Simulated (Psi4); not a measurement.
# UM06-2X/6-31G(d) (Cholesky decomposition, spherical functions, cholesky tolerance 1e-05, sweep point 7) run of CHBrF (SMILES F[CH]Br)

Aim: the vertical doublet–quartet gap of CHBrF at UM06-2X/6-31G* (Cholesky decomposition, spherical functions, cholesky tolerance 1e-05, sweep point 7), from 2 runs. The job is set up through a Python script.

Program for the calculation: Psi4 1.11.

4 further runs of the same task are left out: 2 for a known fault of the program, 2 set aside as unsound or not needed.

### 1 The structure to begin with

CHBrF: 4 atoms, total charge 0, spin state doublet. SMILES: `F[CH]Br`. Geometry: relaxed at PBE0-D4/def2-TZVP.

Bond lengths: F1–C2 1.322 Å, C2–Br3 1.863 Å, C2–H4 1.086 Å. Angles: F1–C2–Br3 115.3°, F1–C2–H4 114.5°, Br3–C2–H4 116.6°.

### 2 The energy at UM06-2X/6-31G(d) (Cholesky decomposition, spherical functions, cholesky tolerance 1e-05, sweep point 7)

File run.py:

```python
import psi4

psi4.set_memory(1600000000)
psi4.set_num_threads(1)
psi4.core.set_output_file('run.log', False)

geom = psi4.geometry("""
0 2
F     -0.51646215    -1.97967709     1.49118288
C      0.42424351    -0.35621337    -0.15949288
Br    -1.94679585     1.64273892    -1.82453057
H      2.14370532     0.57920106     0.45447913
units au
symmetry c1
""")

psi4.set_options({
    'basis': '6-31G*',
    'reference': 'uks',
    'puream': True,
    'scf_type': 'cd',
    'dft_radial_points': 99,
    'dft_spherical_points': 590,
    'cholesky_tolerance': 1e-05,
    'maxiter': 150,
})

energy_value, wavefunction = psi4.energy("m06-2x", molecule=geom, return_wfn=True)
print('E =', round(energy_value, 9))
```

Launch:

```sh
python run.py
```

run.log:

```text
[...]
  Running in c1 symmetry.
[...]
  Nuclear repulsion =  155.414724264692836
[...]
  Multiplicity = 2
[...]
  Nalpha       = 26
  Nbeta        = 25
[...]
    Number of basis functions: 62
[...]
   @UKS iter   1: -2712.03696562775212   -1.58880e+00   2.14849e-02 ADIIS/DIIS
[...]
   @UKS iter  10: -2712.28346231542446   -7.47059e-09   3.51513e-07 DIIS
[...]
   @S^2 Observed:                7.539897310E-01
[...]
    Orbital Energies [Eh]
    ---------------------
    Alpha Occupied:
       1A   -485.305025     2A    -63.351130     3A    -57.176065
       4A    -57.174030     5A    -57.173594     6A    -25.288289
       7A    -10.685688     8A     -9.037630     9A     -6.861174
      10A     -6.851566    11A     -6.850478    12A     -2.872615
      13A     -2.869400    14A     -2.868510    15A     -2.860297
      16A     -2.860281    17A     -1.398715    18A     -0.928715
      19A     -0.763252    20A     -0.632576    21A     -0.595527
      22A     -0.583737    23A     -0.456352    24A     -0.402223
      25A     -0.371216    26A     -0.278981
    Alpha Virtual:
[...]
  @UKS Final Energy: -2712.28346231542446
   => Energetics <=
    Nuclear Repulsion Energy =            155.4147242646928362
    One-Electron Energy =               -4082.7037587085642372
    Two-Electron Energy =                1265.7830257621333203
    DFT Exchange-Correlation Energy =     -50.7774536336859725
    Empirical Dispersion Energy =           0.0000000000000000
    VV10 Nonlocal Energy =                  0.0000000000000000
    Total Energy =                      -2712.2834623154244582
[...]
 Multipole Moments:
 ------------------------------------------------------------------------------------
     Multipole            Electronic (a.u.)      Nuclear  (a.u.)        Total (a.u.)
 ------------------------------------------------------------------------------------
 L = 1.  Multiply by 2.5417464519 to convert [e a0] to [Debye]
 Dipole X            :         -3.2938466            3.7188110            0.4249644
 Dipole Y            :          2.6983642           -2.4958808            0.2024833
 Dipole Z            :         -2.8283214            2.9056500            0.0773286
 Magnitude           :                                                    0.4770471
[...]
```

On the terminal:

```text
E = -2712.283462315
```

Wall time 19 s (1 thread of AMD EPYC 7R43 (Zen 3), shared host); peak memory 0.98 GiB.

### 3 The quartet at the same level

File job.py:

```python
import psi4

psi4.set_memory(1600000000)
psi4.set_num_threads(1)
psi4.core.set_output_file('chbrf.out', False)

molecule = psi4.geometry("""
0 4
F     -0.51646215    -1.97967709     1.49118288
C      0.42424351    -0.35621337    -0.15949288
Br    -1.94679585     1.64273892    -1.82453057
H      2.14370532     0.57920106     0.45447913
units bohr
symmetry c1
""")

options = {'basis': '6-31G*', 'reference': 'uks', 'puream': True, 'scf_type': 'cd', 'dft_radial_points': 99, 'dft_spherical_points': 590, 'cholesky_tolerance': 1e-05, 'maxiter': 150}
psi4.set_options(options)

e, wfn = psi4.energy("m06-2x", molecule=molecule, return_wfn=True)
print('E =', round(e, 9))
for k, v in sorted(psi4.core.scalar_variables().items()):
    print(f'{k:45s} {v:18.10f}')
```

Launch:

```sh
python job.py
```

chbrf.out:

```text
[...]
  Running in c1 symmetry.
[...]
  Nuclear repulsion =  155.414724264692836
[...]
  Multiplicity = 4
[...]
  Nalpha       = 27
  Nbeta        = 24
[...]
    Number of basis functions: 62
[...]
   @UKS iter   1: -2711.81486116624001   -1.36669e+00   2.09598e-02 DIIS/ADIIS
[...]
   @UKS iter  11: -2712.04110976196353   -7.13499e-08   8.03985e-07 DIIS
[...]
   @S^2 Observed:                3.757343097E+00
[...]
    Orbital Energies [Eh]
    ---------------------
    Alpha Occupied:
       1A   -485.368441     2A    -63.411313     3A    -57.239548
       4A    -57.234409     5A    -57.232529     6A    -25.257976
       7A    -10.592841     8A     -9.098150     9A     -6.927726
      10A     -6.911805    11A     -6.905752    12A     -2.937669
      13A     -2.933412    14A     -2.929127    15A     -2.918375
      16A     -2.917251    17A     -1.370047    18A     -0.981857
      19A     -0.756671    20A     -0.607789    21A     -0.590414
      22A     -0.567666    23A     -0.465317    24A     -0.455151
      25A     -0.434603    26A     -0.266679    27A     -0.123245
    Alpha Virtual:
[...]
  @UKS Final Energy: -2712.04110976196353
   => Energetics <=
    Nuclear Repulsion Energy =            155.4147242646928362
    One-Electron Energy =               -4081.1973814304324151
    Two-Electron Energy =                1264.5359386595373508
    DFT Exchange-Correlation Energy =     -50.7943912557613046
    Empirical Dispersion Energy =           0.0000000000000000
    VV10 Nonlocal Energy =                  0.0000000000000000
    Total Energy =                      -2712.0411097619635257
[...]
 Multipole Moments:
 ------------------------------------------------------------------------------------
     Multipole            Electronic (a.u.)      Nuclear  (a.u.)        Total (a.u.)
 ------------------------------------------------------------------------------------
 L = 1.  Multiply by 2.5417464519 to convert [e a0] to [Debye]
 Dipole X            :         -3.5798570            3.7188110            0.1389540
 Dipole Y            :          2.8500870           -2.4958808            0.3542062
 Dipole Z            :         -3.0366765            2.9056500           -0.1310265
 Magnitude           :                                                    0.4024155
[...]
```

The script printed:

```text
E = -2712.041109762
CURRENT ENERGY                                  -2712.0411097620
CURRENT REFERENCE ENERGY                        -2712.0411097620
DD SOLVATION ENERGY                                 0.0000000000
DFT FUNCTIONAL TOTAL ENERGY                     -2712.0411097620
DFT TOTAL ENERGY                                -2712.0411097620
DFT VV10 ENERGY                                     0.0000000000
DFT XC ENERGY                                     -50.7943912558
GRID ELECTRONS ALPHA                               27.0000000083
GRID ELECTRONS BETA                                24.0000000184
GRID ELECTRONS TOTAL                               51.0000000267
NUCLEAR REPULSION ENERGY                          155.4147242647
ONE-ELECTRON ENERGY                             -4081.1973814304
PCM POLARIZATION ENERGY                             0.0000000000
PE ENERGY                                           0.0000000000
SCF ITERATION ENERGY                            -2712.0411097620
SCF ITERATIONS                                     11.0000000000
SCF TOTAL ENERGY                                -2712.0411097620
TWO-ELECTRON ENERGY                              1264.5359386595
XC GRID RADIAL POINTS                              99.0000000000
XC GRID SPHERICAL POINTS                          590.0000000000
XC GRID TOTAL POINTS                           220998.0000000000
```

Run time: 22 s. Hardware: 1 thread of AMD EPYC 7R43 (Zen 3), shared host; peak memory 0.98 GiB.

### 4 Summary of results

At UM06-2X/6-31G* (Cholesky decomposition, spherical functions, cholesky tolerance 1e-05, sweep point 7):

| quantity | value |
| --- | --- |
| doublet: total energy | -2712.28346 Eh |
| doublet: dipole moment | 1.21 D |
| doublet: HOMO energy (highest over α and β) | -7.59 eV |
| doublet: LUMO energy (lowest over α and β) | -0.60 eV |
| doublet: ⟨S²⟩ | 0.754 |
| quartet: total energy | -2712.04111 Eh |
| quartet: dipole moment | 1.02 D |
| quartet: HOMO energy (highest over α and β) | -3.35 eV |
| quartet: ⟨S²⟩ | 3.757 |
| vertical energy of the quartet above the doublet | 6.595 eV |

**Reading.** At this shape the quartet lies 6.59 eV (636 kJ/mol) above the doublet.
